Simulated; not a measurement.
**GeH2 (singlet): inputs that go wrong at a displaced geometry (v2)**

3 inputs are run for GeH2 (singlet) as typed; the log has to tell whether the result can be used and what must change.

Program: an electronic-structure code, Gaussian basis. Level of theory: the settings change from run to run. These are calculated values, not measurements.

15 further runs of the same task are left out: 1 for a mislabelled method, 5 that didn't finish, 9 set aside as unsound or not needed.

## Step 1: The system

The geometry is a PBE0/def2-TZVP stationary point (not a proven minimum) with its atoms shifted at random (size 0.100 Å). No spin-orbit coupling is included. 

3 atoms, charge 0, spin multiplicity 1.

Atoms are counted from 1 here; the program's logs count them from 0.

Bond lengths: Ge1–H2 1.600 Å, Ge1–H3 1.582 Å. Angles: H2–Ge1–H3 90.5°.

## Step 2: Attempt 1

File in.yaml:

```yaml
crystal:
  periodic: [false, false, false]
  atoms:
    - {symbol: Ge, position_ang: [0.003418, -0.030054, -0.000203]}
    - {symbol: H, position_ang: [-0.161457, 1.099170, -1.122097]}
    - {symbol: H, position_ang: [-0.084836, 1.066740, 1.136705]}
basis:
  gaussian: {orbitals: def2-TZVP}
magnetization: {spin_polarized: false}
correlation: {method: dmrg, electrons: valence}
```

Run with:

```
dft run in.yaml --threads 1 --pin off --events-out ev --progress --plain --max-ram 2393MiB
```

What it wrote:

```text
Error: YAML parse error: error: line 10 column 23: unknown variant `dmrg`, expected one of mp2, rpa, ccsd, ccsd_t, bccd, bccd_t, ccsdt, ccsdt_q, ccsdt_q_b, ccsdtq, fci, sc_nevpt2, fic_nevpt4_sd, fic_mrcisd_q, fic_mrcisd_q_relaxed
  --> <input>:10:23
   |
 8 |   gaussian: {orbitals: def2-TZVP}
 9 | magnetization: {spin_polarized: false}
10 | correlation: {method: dmrg, electrons: valence}
   |                       ^ unknown variant `dmrg`, expected one of mp2, rpa, ccsd, ccsd_t, bccd, bccd_t, ccsdt, ccsdt_q, ccsdt_q_b, ccsdtq, fci, sc_nevpt2, fic_nevpt4_sd, fic_mrcisd_q, fic_mrcisd_q_relaxed
```

Wall time 0.03 s (1 thread of Arm Neoverse V2, shared host).

**Diagnosis.** The run was refused. The method's name isn't one that the program knows. Cure: name one from the list in the message.

## Step 3: Attempt 2

File in.yaml:

```yaml
crystal:
  periodic: [false, false, false]
  atoms:
    - {symbol: Ge, position_ang: [0.003418, -0.030054, -0.000203]}
    - {symbol: H, position_ang: [-0.161457, 1.099170, -1.122097]}
    - {symbol: H, position_ang: [-0.084836, 1.066740, 1.136705]}
basis:
  gaussian: {orbitals: cc-pVDZ}
magnetization: {spin_polarized: false}
hamiltonian: {xc: {name: PBE}}
correlation: {method: ccsdtqp, electrons: outside_noble_gas}
```

Same command.

What it wrote:

```text
Error: YAML parse error: error: line 11 column 23: unknown variant `ccsdtqp`, expected one of mp2, rpa, ccsd, ccsd_t, bccd, bccd_t, ccsdt, ccsdt_q, ccsdt_q_b, ccsdtq, fci, sc_nevpt2, fic_nevpt4_sd, fic_mrcisd_q, fic_mrcisd_q_relaxed
  --> <input>:11:23
   |
 9 | magnetization: {spin_polarized: false}
10 | hamiltonian: {xc: {name: PBE}}
11 | correlation: {method: ccsdtqp, electrons: outside_noble_gas}
   |                       ^ unknown variant `ccsdtqp`, expected one of mp2, rpa, ccsd, ccsd_t, bccd, bccd_t, ccsdt, ccsdt_q, ccsdt_q_b, ccsdtq, fci, sc_nevpt2, fic_nevpt4_sd, fic_mrcisd_q, fic_mrcisd_q_relaxed
```

Run time: 0.03 s. Hardware: 1 thread of Arm Neoverse V2, shared host.

**Diagnosis.** The run was refused. The method's name isn't one that the program knows. Cure: name one from the list in the message.

## Step 4: Attempt 3

File in.yaml:

```yaml
crystal:
  periodic: [false, false, false]
  atoms:
    - {symbol: Ge, position_ang: [0.003418, -0.030054, -0.000203]}
    - {symbol: H, position_ang: [-0.161457, 1.099170, -1.122097]}
    - {symbol: H, position_ang: [-0.084836, 1.066740, 1.136705]}
basis:
  gaussian: {orbitals: def2-SVPD}
correlation: {method: fic_mrcisd_q, electrons: outside_noble_gas, active_space: {window: {electrons: 2, orbitals: 2}, states: [{multiplicity: 1, weights: [1, 1]}], root: 2}}
```

Launched as before.

What it wrote:

```text
Error: the active space averages no state 2, counted from zero
```

It took 0.03 s on 1 thread of Arm Neoverse V2, shared host.

**Diagnosis.** The run was refused. The root asked for lies beyond the states averaged. To mend it, average more states or name a lower root.

## Step 5: Summary

| attempt | level | ended | cause | time |
| --- | --- | --- | --- | --- |
| 1 | 'dmrg'/def2-TZVP | refused | the method's name isn't one that the program knows | 0.03 s |
| 2 | 'ccsdtqp'/cc-pVDZ | refused | the method's name isn't one that the program knows | 0.03 s |
| 3 | MRCISD+Q(2,2)/def2-SVPD | refused | the root asked for lies beyond the states averaged | 0.03 s |

3 refused.
